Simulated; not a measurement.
# CH5ClFSi: the cost of one run

Program: an electronic-structure code, Gaussian basis. Level of theory: PBE0-D4, def2-SVPD first, then def2-TZVPD. These are calculated values, not measurements.

76 further runs of the same task are left out: 76 set aside as unsound or not needed.

## Step 1: Where the work starts

The guess: 9 atoms, charge -1, spin multiplicity 1.

Atoms are counted from 1 here; the program's logs count them from 0.

Bond lengths: C2–Si3 1.875 Å, C2–H5 1.074 Å, C2–H6 1.073 Å, Si3–H7 1.460 Å, Si3–H8 1.475 Å, Si3–H9 1.476 Å. Angles: Si3–C2–H5 120.9°, Si3–C2–H6 120.9°, H5–C2–H6 116.0°, C2–Si3–H7 117.9°, C2–Si3–H8 108.5°, C2–Si3–H9 108.9°, H7–Si3–H8 107.8°, H7–Si3–H9 106.3°, H8–Si3–H9 106.8°.

As a file:

```xyz
9
charge -1, multiplicity 1
F    -1.37000   -1.54790   -0.26410
C    -0.69720    0.29580   -0.43190
Si    0.79980   -0.35500    0.49070
Cl   -0.11970    2.34720   -0.67220
H    -0.79840    0.14870   -1.49050
H    -1.59290    0.56590    0.09360
H     0.89110   -1.79520    0.71500
H     0.86660    0.31160    1.80480
H     2.02060    0.02880   -0.24540
```

Distances that are to change: C2–Cl4 2.14 Å, F1–C2 1.97 Å.

## Step 2: Relaxing the guess with the reacting distances held

Input file hold/in.yaml:

```yaml
crystal:
  periodic: [false, false, false]
  atoms:
    - {symbol: F, position_ang: [-1.370000, -1.547900, -0.264100]}
    - {symbol: C, position_ang: [-0.697200, 0.295800, -0.431900]}
    - {symbol: Si, position_ang: [0.799800, -0.355000, 0.490700]}
    - {symbol: Cl, position_ang: [-0.119700, 2.347200, -0.672200]}
    - {symbol: H, position_ang: [-0.798400, 0.148700, -1.490500]}
    - {symbol: H, position_ang: [-1.592900, 0.565900, 0.093600]}
    - {symbol: H, position_ang: [0.891100, -1.795200, 0.715000]}
    - {symbol: H, position_ang: [0.866600, 0.311600, 1.804800]}
    - {symbol: H, position_ang: [2.020600, 0.028800, -0.245400]}
basis:
  gaussian: {orbitals: def2-SVPD}
total_charge: -1
hamiltonian: {xc: pbe0, dispersion: d4}
relax: {f_tol: 0.04, max_steps: 150, escape_saddle: false, constraints: [{distance: [1, 3]}, {distance: [0, 1]}]}
```

The run is started by

```sh
> dft run in.yaml --threads 4 --pin off --events-out ev --progress --plain --max-ram 9574MiB
```

**Question.** How long does this run take on 4 threads of Intel Xeon at 2.50GHz, shared host?

About 44 s.
